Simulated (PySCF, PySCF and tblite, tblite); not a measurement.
# C6H2N2S: telling isomers apart by computed NMR

Can the signals of one isomer of C6H2N2S be assigned among several candidates?

Computed with tblite 0.8.0 (tight binding) and PySCF 2.14.0 (DFT, with response routines of our own); each step states its level. Atoms count from 0 throughout.

## 1. The starting structure

11 atoms, charge 0, multiplicity 1; geometry from: MMFF94s geometry. This is the first candidate.

Bonds of the start (Å): C0–C1 1.22, C0–H9 1.05, C1–C2 1.41, C2–C6 1.43, C2–N3 1.33, C5–C6 1.39, C5–H10 1.08, C6–C7 1.43, C7–N8 1.15, N3–S4 1.66, S4–C5 1.71.

## 2. GFN2-xTB relaxation, isomer A, conformer 1

The job: settings as JSON, then the geometry in Å.

```
{"job": {"xc": "GFN2-xTB", "basis": "xTB", "kind": "relax"}, "charge": 0, "multiplicity": 1}
C      2.679500    -0.983000     0.290900
C      1.476800    -0.834000     0.193200
C      0.075600    -0.667200     0.099700
N     -0.677800    -1.754500     0.201000
S     -2.274800    -1.336300     0.064000
C     -1.992300     0.338900    -0.167400
C     -0.625000     0.563500    -0.121300
C     -0.022500     1.851300    -0.261600
N      0.444800     2.897700    -0.387500
H      3.720600    -1.113800     0.375900
H     -2.799500     1.040100    -0.313000
```

Command:

```console
> OMP_NUM_THREADS=1 python ens_run.py task.json out
```

One launch serves the whole session.

The log of the run:

```text
step      E/eV     max force
  0    -621.10352    1.486
  1    -621.09829    3.716
  2    -621.16206    0.718
  3    -621.17125    0.284
  4    -621.17556    0.267
  5    -621.17506    0.824
  6    -621.17799    0.098
  7    -621.17842    0.072
  8    -621.17909    0.069
  9    -621.17968    0.058
 10    -621.17988    0.042
 11    -621.18005    0.036
 12    -621.18005    0.036
 13    -621.18013    0.042
 14    -621.18049    0.151
 15    -621.18071    0.080
 16    -621.18085    0.072
 17    -621.18111    0.149
 18    -621.18154    0.091
 19    -621.18206    0.149
 20    -621.18329    0.183
 21    -621.18404    0.120
 22    -621.18515    0.101
 23    -621.18593    0.143
 24    -621.18644    0.111
 25    -621.18665    0.042
 26    -621.18675    0.031
 27    -621.18680    0.029
 28    -621.18683    0.024
 29    -621.18685    0.013
 30    -621.18687    0.016
 31    -621.18688    0.021
 32    -621.18689    0.015
 33    -621.18690    0.007
 34    -621.18690    0.008
 35    -621.18690    0.016
 36    -621.18691    0.020
 37    -621.18692    0.014
 38    -621.18692    0.005
 39    -621.18692    0.005
 40    -621.18693    0.009
 41    -621.18693    0.007
 42    -621.18693    0.003
```

Gain 0.083 eV; displacement 0.08 Å root mean square.

## 3. Shieldings, isomer A, conformer 1: CAM-B3LYP/pcSseg-1 in benzene

The job: settings as JSON, then the geometry in Å.

```
{"job": {"xc": "CAM-B3LYP", "basis": "pcSseg-1", "solvent": "benzene", "kind": "nmr", "pop": true}, "charge": 0, "multiplicity": 1}
C      2.645107    -0.898067     0.277475
C      1.448952    -0.830226     0.199082
C      0.049773    -0.708029     0.101107
N     -0.743893    -1.746500     0.202060
S     -2.307042    -1.334976     0.053264
C     -1.979641     0.329605    -0.163462
C     -0.624396     0.541464    -0.114716
C      0.023380     1.779553    -0.252623
N      0.562707     2.784822    -0.364350
H      3.689763    -0.964307     0.347263
H     -2.759286     1.049333    -0.311063
```

The log of the run:

```text
coarse grid: 11504 points
cycle   1  E = -737.0528515024  dE =  2.090e+00  |g| = 5.854e-01  |ddm| = 3.919e+00
cycle   2  E = -736.9607971036  dE =  9.205e-02  |g| = 9.185e-01  |ddm| = 1.726e+00
cycle   3  E = -737.1398667114  dE = -1.791e-01  |g| = 1.074e-01  |ddm| = 9.532e-01
cycle   4  E = -737.1421592917  dE = -2.293e-03  |g| = 4.735e-02  |ddm| = 1.510e-01
cycle   5  E = -737.1426753970  dE = -5.161e-04  |g| = 1.187e-02  |ddm| = 6.156e-02
cycle   6  E = -737.1427015196  dE = -2.612e-05  |g| = 6.238e-03  |ddm| = 1.683e-02
cycle   7  E = -737.1427119839  dE = -1.046e-05  |g| = 1.358e-03  |ddm| = 7.604e-03
cycle   8  E = -737.1427125607  dE = -5.768e-07  |g| = 6.592e-04  |ddm| = 2.173e-03
final grid: 111728 points
cycle   9  E = -737.2155418276  dE = -2.141e-05  |g| = 2.376e-03  |ddm| = 2.845e-02
cycle  10  E = -737.2155421396  dE = -3.120e-07  |g| = 2.208e-03  |ddm| = 4.794e-03
cycle  11  E = -737.2155432349  dE = -1.095e-06  |g| = 4.261e-04  |ddm| = 2.034e-03
cycle  12  E = -737.2155432675  dE = -3.260e-08  |g| = 2.085e-04  |ddm| = 5.243e-04
cycle  13  E = -737.2155432751  dE = -7.591e-09  |g| = 9.436e-05  |ddm| = 2.664e-04
cycle  14  E = -737.2155432771  dE = -1.997e-09  |g| = 1.637e-05  |ddm| = 8.944e-05
cycle  15  E = -737.2155432772  dE = -7.685e-11  |g| = 8.955e-06  |ddm| = 3.019e-05
converged SCF energy = -737.2155432772

GIAO shielding tensors (ppm)
atom      isotropic    diamagn.    paramagn.     s11        s22        s33       span
  0 C       90.449     259.852    -169.402     20.342     36.481    214.525    194.183
  1 C      105.736     247.834    -142.098      7.835      8.746    300.628    292.793
  2 C       25.556     251.739    -226.183    -53.642     22.146    108.164    161.805
  3 N      -91.754     325.000    -416.754   -376.191   -132.176    233.105    609.296
  4 S       80.420    1054.840    -974.420    -77.271    117.644    200.888    278.159
  5 C        6.361     252.907    -246.546   -103.680    -15.013    137.777    241.457
  6 C       64.613     258.894    -194.281    -14.059     68.304    139.593    153.652
  7 C       65.544     258.256    -192.712    -53.826    -45.837    296.295    350.121
  8 N      -53.331     343.893    -397.223   -222.939   -169.803    232.750    455.689
  9 H       28.506      33.570      -5.063     23.853     24.809     36.857     13.004
 10 H       22.525      29.468      -6.943     21.136     21.343     25.097      3.961
```

It took 26 s on 1 thread of Intel Xeon Platinum 8488C, shared host.

This run: HOMO -8.93 eV, LUMO -0.92 eV; dipole 3.08 D.

## 4. The ensemble, isomer A: properties at CAM-B3LYP/pcSseg-1 in benzene

The job: settings as JSON, then the geometry in Å.

```
{"job": {"study": "conf", "smiles": "C#Cc1nscc1C#N", "search": {"seed": 1063, "n_embed": 45, "ff_keep": 10, "window": 2.5, "nmax": 4, "temps": [250, 298.15, 350], "t_ref": 298.15, "order": 0.002}, "level": {"nmr": {"xc": "CAM-B3LYP", "basis": "pcSseg-1", "solvent": "benzene"}}, "kind": "conf"}, "charge": 0, "multiplicity": 1}
C      2.645107    -0.898067     0.277475
C      1.448952    -0.830226     0.199082
C      0.049773    -0.708029     0.101107
N     -0.743893    -1.746500     0.202060
S     -2.307042    -1.334976     0.053264
C     -1.979641     0.329605    -0.163462
C     -0.624396     0.541464    -0.114716
C      0.023380     1.779553    -0.252623
N      0.562707     2.784822    -0.364350
H      3.689763    -0.964307     0.347263
H     -2.759286     1.049333    -0.311063
```

The log of the run:

```text
conformer  sym    E(xTB)   E(DFT)   G(298.15 K)  weight  dipole/D
    1     Cs      0.000    0.000    0.000   1.0000    3.082

mean shielding (ppm) by class
class atoms           250 K   298.15 K      350 K
  0 C  0             90.449     90.449     90.449
  1 C  1            105.736    105.736    105.736
  2 C  2             25.556     25.556     25.556
  3 N  3            -91.754    -91.754    -91.754
  4 S  4             80.421     80.421     80.421
  5 C  5              6.361      6.361      6.361
  6 C  6             64.613     64.613     64.613
  7 C  7             65.544     65.544     65.544
  8 N  8            -53.331    -53.331    -53.331
  9 H  9             28.506     28.506     28.506
 10 H  10            22.525     22.525     22.525
```

The search (ETKDG and KDG, MMFF94s, GFN2-xTB) embedded 45 structures, kept 1 distinct ones after the force field and 1 after xTB; 1 was carried on (window 2.5 kcal/mol at the search's own energies). Energies: CAM-B3LYP/pcSseg-1 in benzene with D3(BJ).

The conformers at 298 K:

| no. | group | mirror pair | ΔE xTB | ΔE DFT | ΔG | weight (%) | μ (D) | A, B, C (GHz) |
| --- | --- | --- | --- | --- | --- | --- | --- | --- |
| 1 | Cs | no | 0.00 | 0.00 | 0.00 | 100.0 | 3.08 | 2.13, 1.32, 0.82 |

Energies in kcal/mol. ΔG holds xTB vibrations and rotation, symmetry numbers and mirror pairs.

Shifts against references run at the same level (¹H TMS 31.77, ¹³C TMS 185.5 ppm of shielding), by class of atoms, at 298 K:

| atoms | environment | average |
| --- | --- | --- |
| C5 | aromatic CH next to the ring sulfur | 179.1 |
| C2 | substituted aromatic carbon next to a ring nitrogen | 159.9 |
| C6 | substituted aromatic carbon | 120.9 |
| C7 | nitrile carbon | 119.9 |
| C0 | terminal alkyne carbon | 95.0 |
| C1 | alkyne carbon | 79.8 |
| H10 | hydrogen on an aromatic CH next to the ring sulfur | 9.24 |
| H9 | hydrogen on a terminal alkyne carbon | 3.26 |
| N3 | pyridine-type nitrogen of an azole | -91.8 (σ) |
| N8 | nitrile nitrogen | -53.3 (σ) |
| S4 | aromatic ring sulfur | 80 (σ) |

## 5. GFN2-xTB relaxation, isomer B, conformer 1

The job: settings as JSON, then the geometry in Å.

```
{"job": {"xc": "GFN2-xTB", "basis": "xTB", "kind": "relax"}, "charge": 0, "multiplicity": 1}
C      2.743900    -0.521300     0.814300
C      1.586000    -0.569200     0.447100
C      0.241500    -0.635800     0.035200
S     -0.603700    -2.079500    -0.324500
N     -2.048000    -1.372700    -0.712700
C     -1.910700    -0.054100    -0.598600
C     -0.632000     0.426400    -0.175800
C     -0.297800     1.803300     0.018100
N     -0.046700     2.918300     0.161800
H      3.746800    -0.467600     1.137800
H     -2.773900     0.555000    -0.828800
```

The log of the run:

```text
step      E/eV     max force
  0    -621.15670    2.126
  1    -621.19870    2.645
  2    -621.22469    1.531
  3    -621.25054    0.588
  4    -621.25592    0.331
  5    -621.25697    0.921
  6    -621.26184    0.148
  7    -621.26256    0.098
  8    -621.26315    0.097
  9    -621.26350    0.073
 10    -621.26366    0.028
 11    -621.26366    0.028
 12    -621.26366    0.060
 13    -621.26368    0.018
 14    -621.26369    0.014
 15    -621.26370    0.018
 16    -621.26371    0.013
 17    -621.26373    0.011
 18    -621.26374    0.010
 19    -621.26375    0.012
 20    -621.26377    0.013
 21    -621.26379    0.011
 22    -621.26380    0.012
 23    -621.26382    0.011
 24    -621.26383    0.013
 25    -621.26385    0.012
 26    -621.26387    0.009
 27    -621.26387    0.007
 28    -621.26388    0.007
 29    -621.26388    0.006
 30    -621.26389    0.006
 31    -621.26389    0.006
 32    -621.26390    0.007
 33    -621.26390    0.006
 34    -621.26391    0.005
 35    -621.26391    0.006
 36    -621.26392    0.006
 37    -621.26392    0.008
 38    -621.26392    0.008
 39    -621.26393    0.006
 40    -621.26393    0.006
 41    -621.26393    0.004
```

The energy fell by 0.107 eV, and the atoms moved 0.03 Å (root mean square).

## 6. Shieldings, isomer B, conformer 1: CAM-B3LYP/pcSseg-1 in benzene

The job: settings as JSON, then the geometry in Å.

```
{"job": {"xc": "CAM-B3LYP", "basis": "pcSseg-1", "solvent": "benzene", "kind": "nmr", "pop": false}, "charge": 0, "multiplicity": 1}
C      2.719024    -0.534821     0.807200
C      1.571159    -0.567754     0.449888
C      0.242089    -0.616930     0.034869
S     -0.591514    -2.094006    -0.314536
N     -1.984416    -1.346858    -0.700844
C     -1.892739    -0.052411    -0.592835
C     -0.634446     0.441678    -0.171850
C     -0.318433     1.796882     0.009820
N     -0.077229     2.908514     0.153044
H      3.719225    -0.492088     1.120000
H     -2.747298     0.560466    -0.820720
```

The log of the run:

```text
coarse grid: 11504 points
cycle   1  E = -737.0541632110  dE =  2.089e+00  |g| = 5.874e-01  |ddm| = 3.913e+00
cycle   2  E = -736.9438028107  dE =  1.104e-01  |g| = 9.590e-01  |ddm| = 1.751e+00
cycle   3  E = -737.1418785606  dE = -1.981e-01  |g| = 9.871e-02  |ddm| = 9.965e-01
cycle   4  E = -737.1437591121  dE = -1.881e-03  |g| = 4.979e-02  |ddm| = 1.448e-01
cycle   5  E = -737.1443375554  dE = -5.784e-04  |g| = 1.206e-02  |ddm| = 5.911e-02
cycle   6  E = -737.1443648673  dE = -2.731e-05  |g| = 6.356e-03  |ddm| = 1.739e-02
cycle   7  E = -737.1443751899  dE = -1.032e-05  |g| = 1.233e-03  |ddm| = 6.959e-03
cycle   8  E = -737.1443758146  dE = -6.247e-07  |g| = 7.962e-04  |ddm| = 2.495e-03
final grid: 111728 points
cycle   9  E = -737.2172964182  dE = -2.053e-05  |g| = 2.328e-03  |ddm| = 3.051e-02
cycle  10  E = -737.2172968363  dE = -4.181e-07  |g| = 2.051e-03  |ddm| = 5.427e-03
cycle  11  E = -737.2172978248  dE = -9.885e-07  |g| = 5.294e-04  |ddm| = 2.210e-03
cycle  12  E = -737.2172978793  dE = -5.446e-08  |g| = 2.397e-04  |ddm| = 5.948e-04
cycle  13  E = -737.2172978922  dE = -1.290e-08  |g| = 8.545e-05  |ddm| = 2.821e-04
cycle  14  E = -737.2172978941  dE = -1.909e-09  |g| = 2.579e-05  |ddm| = 1.010e-04
cycle  15  E = -737.2172978943  dE = -2.115e-10  |g| = 1.375e-05  |ddm| = 4.370e-05
converged SCF energy = -737.2172978943

GIAO shielding tensors (ppm)
atom      isotropic    diamagn.    paramagn.     s11        s22        s33       span
  0 C       69.626     259.985    -190.359     14.465     34.693    159.721    145.256
  1 C      112.196     245.196    -133.000      7.298     15.719    313.572    306.275
  2 C        8.733     261.177    -252.445    -99.823     -4.452    130.474    230.297
  3 S       30.187    1056.051   -1025.865   -142.883     64.373    169.070    311.953
  4 N      -90.502     331.881    -422.383   -368.052   -125.681    222.226    590.278
  5 C       17.818     245.188    -227.370    -58.123      1.510    110.067    168.190
  6 C       64.236     256.406    -192.169    -20.350     74.631    138.429    158.779
  7 C       65.557     258.560    -193.004    -52.029    -47.050    295.748    347.777
  8 N      -55.412     343.757    -399.169   -224.663   -169.962    228.388    453.051
  9 H       27.233      33.492      -6.259     23.796     24.626     33.276      9.479
 10 H       23.229      27.613      -4.383     19.672     24.441     25.575      5.902
```

Wall time 24 s (1 thread of Intel Xeon Platinum 8488C, shared host).

This run: HOMO -9.02 eV, LUMO -1.50 eV; dipole 3.39 D.

## 7. Boltzmann average, isomer B: properties at CAM-B3LYP/pcSseg-1 in benzene

The job: settings as JSON, then the geometry in Å.

```
{"job": {"study": "conf", "smiles": "C#Cc1sncc1C#N", "search": {"seed": 1063, "n_embed": 45, "ff_keep": 10, "window": 2.5, "nmax": 4, "temps": [250, 298.15, 350], "t_ref": 298.15, "order": 0.002}, "level": {"nmr": {"xc": "CAM-B3LYP", "basis": "pcSseg-1", "solvent": "benzene"}}, "kind": "conf"}, "charge": 0, "multiplicity": 1}
C      2.719024    -0.534821     0.807200
C      1.571159    -0.567754     0.449888
C      0.242089    -0.616930     0.034869
S     -0.591514    -2.094006    -0.314536
N     -1.984416    -1.346858    -0.700844
C     -1.892739    -0.052411    -0.592835
C     -0.634446     0.441678    -0.171850
C     -0.318433     1.796882     0.009820
N     -0.077229     2.908514     0.153044
H      3.719225    -0.492088     1.120000
H     -2.747298     0.560466    -0.820720
```

The log of the run:

```text
conformer  sym    E(xTB)   E(DFT)   G(298.15 K)  weight  dipole/D
    1     Cs      0.000    0.000    0.000   1.0000    3.386

mean shielding (ppm) by class
class atoms           250 K   298.15 K      350 K
  0 C  0             69.626     69.626     69.626
  1 C  1            112.196    112.196    112.196
  2 C  2              8.733      8.733      8.733
  3 S  3             30.186     30.186     30.186
  4 N  4            -90.502    -90.502    -90.502
  5 C  5             17.818     17.818     17.818
  6 C  6             64.236     64.236     64.236
  7 C  7             65.557     65.557     65.557
  8 N  8            -55.412    -55.412    -55.412
  9 H  9             27.233     27.233     27.233
 10 H  10             23.23      23.23      23.23
```

The search (ETKDG and KDG, MMFF94s, GFN2-xTB) embedded 45 structures, kept 1 distinct ones after the force field and 1 after xTB; 1 was carried on (window 2.5 kcal/mol at the search's own energies). Energies: CAM-B3LYP/pcSseg-1 in benzene with D3(BJ).

Conformer by conformer (298 K):

| no. | group | mirror pair | ΔE xTB | ΔE DFT | ΔG | weight (%) | μ (D) | A, B, C (GHz) |
| --- | --- | --- | --- | --- | --- | --- | --- | --- |
| 1 | Cs | no | 0.00 | 0.00 | 0.00 | 100.0 | 3.39 | 1.93, 1.48, 0.84 |

Energies in kcal/mol. ΔG holds xTB vibrations and rotation, symmetry numbers and mirror pairs.

Shifts against references run at the same level (¹H TMS 31.77, ¹³C TMS 185.5 ppm of shielding), by class of atoms, at 298 K:

| atoms | environment | average |
| --- | --- | --- |
| C2 | substituted aromatic carbon next to the ring sulfur | 176.8 |
| C5 | aromatic CH next to a ring nitrogen | 167.7 |
| C6 | substituted aromatic carbon | 121.3 |
| C7 | nitrile carbon | 119.9 |
| C0 | terminal alkyne carbon | 115.9 |
| C1 | alkyne carbon | 73.3 |
| H10 | hydrogen on an aromatic CH next to a ring nitrogen | 8.54 |
| H9 | hydrogen on a terminal alkyne carbon | 4.54 |
| S3 | aromatic ring sulfur | 30 (σ) |
| N4 | pyridine-type nitrogen of an azole | -90.5 (σ) |
| N8 | nitrile nitrogen | -55.4 (σ) |

## 8. GFN2-xTB relaxation, isomer C, conformer 1

The job: settings as JSON, then the geometry in Å.

```
{"job": {"xc": "GFN2-xTB", "basis": "xTB", "kind": "relax"}, "charge": 0, "multiplicity": 1}
C     -3.171000     0.770800     0.022700
C     -2.075100     0.334000    -0.100500
C     -0.745700    -0.198500    -0.221600
C      0.402200     0.370400     0.266000
C      1.526100    -0.452600    -0.054300
C      2.883500    -0.171800     0.295200
N      3.976700     0.096600     0.606100
N      1.286300    -1.551000    -0.761400
S     -0.350900    -1.643500    -1.044000
H     -4.169400     1.164700     0.128100
H      0.442700     1.283500     0.837800
```

The log of the run:

```text
step      E/eV     max force
  0    -621.01735    2.912
  1    -620.79039    7.818
  2    -621.13944    1.568
  3    -621.05018    5.119
  4    -621.16693    0.267
  5    -621.17126    0.214
  6    -621.18220    0.159
  7    -621.18361    0.154
  8    -621.18454    0.057
  9    -621.18482    0.052
 10    -621.18507    0.047
 11    -621.18523    0.052
 12    -621.18551    0.066
 13    -621.18588    0.070
 14    -621.18633    0.060
 15    -621.18670    0.049
 16    -621.18695    0.042
 17    -621.18710    0.035
 18    -621.18710    0.035
 19    -621.18716    0.025
 20    -621.18723    0.063
 21    -621.18724    0.068
 22    -621.18729    0.019
 23    -621.18730    0.033
 24    -621.18732    0.042
 25    -621.18734    0.016
 26    -621.18736    0.019
 27    -621.18737    0.027
 28    -621.18739    0.026
 29    -621.18742    0.016
 30    -621.18744    0.015
 31    -621.18747    0.023
 32    -621.18749    0.024
 33    -621.18752    0.017
 34    -621.18755    0.019
 35    -621.18760    0.023
 36    -621.18763    0.028
 37    -621.18766    0.016
 38    -621.18766    0.007
 39    -621.18767    0.005
 40    -621.18767    0.003
```

Gain 0.170 eV; displacement 0.05 Å root mean square.

## 9. Shieldings, isomer C, conformer 1: CAM-B3LYP/pcSseg-1 in benzene

The job: settings as JSON, then the geometry in Å.

```
{"job": {"xc": "CAM-B3LYP", "basis": "pcSseg-1", "solvent": "benzene", "kind": "nmr", "pop": false}, "charge": 0, "multiplicity": 1}
C     -3.167369     0.742024     0.005465
C     -2.038718     0.337748    -0.082405
C     -0.737676    -0.154378    -0.198843
C      0.431687     0.379193     0.286399
C      1.520135    -0.452419    -0.064542
C      2.858256    -0.173299     0.289805
N      3.929446     0.090835     0.597829
N      1.214415    -1.532335    -0.758932
S     -0.369949    -1.634142    -1.040965
H     -4.146265     1.108503     0.091897
H      0.511462     1.290942     0.848326
```

The log of the run:

```text
coarse grid: 11504 points
cycle   1  E = -737.0562400901  dE =  2.080e+00  |g| = 5.719e-01  |ddm| = 3.951e+00
cycle   2  E = -736.9805720150  dE =  7.567e-02  |g| = 8.680e-01  |ddm| = 1.462e+00
cycle   3  E = -737.1387417393  dE = -1.582e-01  |g| = 1.024e-01  |ddm| = 8.099e-01
cycle   4  E = -737.1406915005  dE = -1.950e-03  |g| = 4.835e-02  |ddm| = 1.426e-01
cycle   5  E = -737.1411924353  dE = -5.009e-04  |g| = 1.475e-02  |ddm| = 6.246e-02
cycle   6  E = -737.1412354437  dE = -4.301e-05  |g| = 6.310e-03  |ddm| = 2.182e-02
cycle   7  E = -737.1412462048  dE = -1.076e-05  |g| = 1.689e-03  |ddm| = 7.978e-03
cycle   8  E = -737.1412471150  dE = -9.102e-07  |g| = 8.311e-04  |ddm| = 2.555e-03
final grid: 111728 points
cycle   9  E = -737.2143261658  dE = -2.064e-05  |g| = 2.208e-03  |ddm| = 2.773e-02
cycle  10  E = -737.2143267646  dE = -5.988e-07  |g| = 1.698e-03  |ddm| = 4.627e-03
cycle  11  E = -737.2143274401  dE = -6.755e-07  |g| = 3.111e-04  |ddm| = 1.594e-03
cycle  12  E = -737.2143274614  dE = -2.131e-08  |g| = 1.118e-04  |ddm| = 4.061e-04
cycle  13  E = -737.2143274639  dE = -2.481e-09  |g| = 6.948e-05  |ddm| = 1.764e-04
cycle  14  E = -737.2143274651  dE = -1.181e-09  |g| = 1.578e-05  |ddm| = 7.871e-05
cycle  15  E = -737.2143274652  dE = -1.155e-10  |g| = 7.062e-06  |ddm| = 2.970e-05
converged SCF energy = -737.2143274652

GIAO shielding tensors (ppm)
atom      isotropic    diamagn.    paramagn.     s11        s22        s33       span
  0 C       77.481     258.845    -181.364     18.573     38.576    175.293    156.720
  1 C      110.673     242.646    -131.973      6.566     12.091    313.361    306.795
  2 C       17.452     265.983    -248.532    -84.613      8.258    128.710    213.322
  3 C       41.193     250.272    -209.079    -47.028     29.945    140.660    187.688
  4 C       37.483     254.258    -216.775    -50.189     51.648    110.989    161.178
  5 C       64.102     257.371    -193.269    -55.861    -45.053    293.220    349.081
  6 N      -42.277     341.678    -383.955   -208.835   -173.894    255.899    464.734
  7 N     -115.457     329.691    -445.148   -423.998   -150.315    227.941    651.939
  8 S       27.593    1055.643   -1028.050   -149.596     42.550    189.824    339.420
  9 H       27.684      32.867      -5.183     24.014     24.656     34.382     10.368
 10 H       23.828      31.563      -7.735     21.199     22.698     27.586      6.387
```

Wall time 25 s (1 thread of Intel Xeon Platinum 8488C, shared host).

In short: HOMO -9.00 eV, LUMO -1.35 eV; dipole 6.06 D.

(Continued in part 2 of 3.)
